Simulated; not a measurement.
# C₂H₄BrNO: one species, many methods

Aim: compute C₂H₄BrNO with functionals from several rungs and with coupled cluster. The yardstick is the atomisation energy at the CCSD(T) limit.

The runs use an electronic-structure code, Gaussian basis; functionals in def2-TZVPP, the program's frozen cores in correlated methods.

Levels to be run: PBE-D4, r2SCAN-D4, PBE0-D4, B3LYP-D4, ωB97X-V, ωB97M-V, B2PLYP; CCSD(T)/def2-TZVPP; MP2/def2-QZVPP; extrapolation to the limit.

### Step 1. The relaxed structure

All runs share one geometry, relaxed beforehand with PBE0-D4 in a triple-zeta def2 set.

9 atoms, charge 0, spin multiplicity 1.

Atoms are counted from 1 here; the program's logs count them from 0.

Bond lengths: N1–C2 1.256 Å, N1–H6 1.016 Å, C2–O3 1.346 Å, C2–C4 1.504 Å, O3–H7 0.967 Å, C4–Br5 1.924 Å, C4–H8 1.089 Å, C4–H9 1.089 Å. Angles: C2–N1–H6 111.3°, N1–C2–O3 121.0°, N1–C2–C4 130.6°, O3–C2–C4 108.4°, C2–O3–H7 106.2°, C2–C4–Br5 113.6°, C2–C4–H8 109.8°, C2–C4–H9 109.8°, Br5–C4–H8 107.5°, Br5–C4–H9 107.5°, H8–C4–H9 108.6°.

Coordinates:

```xyz
9
charge 0, multiplicity 1
N     0.0998    1.3186    0.8328
C     0.3555    0.1989    0.3255
O     1.4945   -0.4537    0.6230
C    -0.4325   -0.6402   -0.6419
Br   -2.1034    0.1546   -1.1695
H    -0.7942    1.6759    0.5080
H     1.9753    0.1109    1.2439
H    -0.6574   -1.6063   -0.1928
H     0.1510   -0.8048   -1.5463
```

### Step 2. PBE-D4 (GGA)

Contents of in.yaml:

```yaml
crystal:
  periodic: [false, false, false]
  atoms:
    - {symbol: N, position_ang: [0.099811, 1.318569, 0.832850]}
    - {symbol: C, position_ang: [0.355466, 0.198903, 0.325491]}
    - {symbol: O, position_ang: [1.494502, -0.453662, 0.622967]}
    - {symbol: C, position_ang: [-0.432479, -0.640243, -0.641855]}
    - {symbol: Br, position_ang: [-2.103383, 0.154584, -1.169453]}
    - {symbol: H, position_ang: [-0.794190, 1.675878, 0.508015]}
    - {symbol: H, position_ang: [1.975299, 0.110891, 1.243868]}
    - {symbol: H, position_ang: [-0.657431, -1.606293, -0.192787]}
    - {symbol: H, position_ang: [0.151003, -0.804828, -1.546296]}
basis:
  gaussian: {orbitals: def2-TZVPP}
hamiltonian: {xc: pbe, dispersion: d4}
output: {forces: true, orbitals: {seedname: orbitals}}
```

Command:

```bash
dft run in.yaml --threads 4 --pin off --events-out ev --progress --plain --max-ram 10444MiB
```

The runs that follow: r2SCAN-D4 (meta-GGA); PBE0-D4 (hybrid); B3LYP-D4 (hybrid); ωB97X-V (range-separated); ωB97M-V (range-separated); B2PLYP (double hybrid); CCSD(T) in def2-TZVPP; MP2 in def2-QZVPP.

**Question.** What will the summary of the whole plan be? Wanted: atomisation energy, CCSD(T)/CBS; farthest; mean size of error, hybrid; mean size of error, range-separated; gap, smallest and largest; T1 diagnostic; triples share of the correlation energy.

As calculated:

| quantity | value |
| --- | --- |
| atomisation energy, CCSD(T)/CBS | 3442.9 kJ/mol |
| functionals within 34.4 kJ/mol (1.0 %) | r2SCAN-D4, PBE0-D4, B3LYP-D4, ωB97X-V, ωB97M-V |
| farthest | PBE-D4 (+138.2 kJ/mol) |
| mean size of error, hybrid | 15.2 kJ/mol |
| mean size of error, range-separated | 6.8 kJ/mol |
| gap, smallest and largest | 5.44 eV (PBE-D4), 12.66 eV (ωB97X-V) |
| T1 diagnostic | 0.0109 |
| triples share of the correlation energy | 4.0 % |

In words: PBE-D4 misses by +138.2 kJ/mol. Double hybrids carry the basis error of their MP2 part in triple zeta, and no dispersion term here, so their miss is partly the set-up's. Misses under about 34.4 kJ/mol are within the doubt on the reference itself, which lacks core-valence correlation, relativity and higher excitations, and its outer-core shells are covered unevenly. All levels share the lack of spin-orbit coupling, which lowers the free heavy atoms and so the true binding. Hartree-Fock recovers 67 % of the binding; the rest is correlation. Orbital gaps span 5.4 to 12.7 eV; exact exchange widens them. Correlated methods include outer-core shells of Br, which these sets cover unevenly.

Run times: 9 of the runs behind this (inputs of 9 atoms) took 2.6 s to 3.5 min of wall time each (median 6 s), on 4 threads of Arm Neoverse V1. For example: PBE-D4/def2-TZVPP single point, 2.6 s; PBE0-D4/def2-TZVPP single point, 3.2 s; r2SCAN-D4/def2-TZVPP single point, 5.5 s; wB97X-V/def2-TZVPP single point, 8 s; MP2/def2-QZVPP single point, 25 s; CCSD(T)/def2-TZVPP single point, 3.5 min. Each time covers all that its run computed. The hosts were shared with other jobs. The program was a development build.
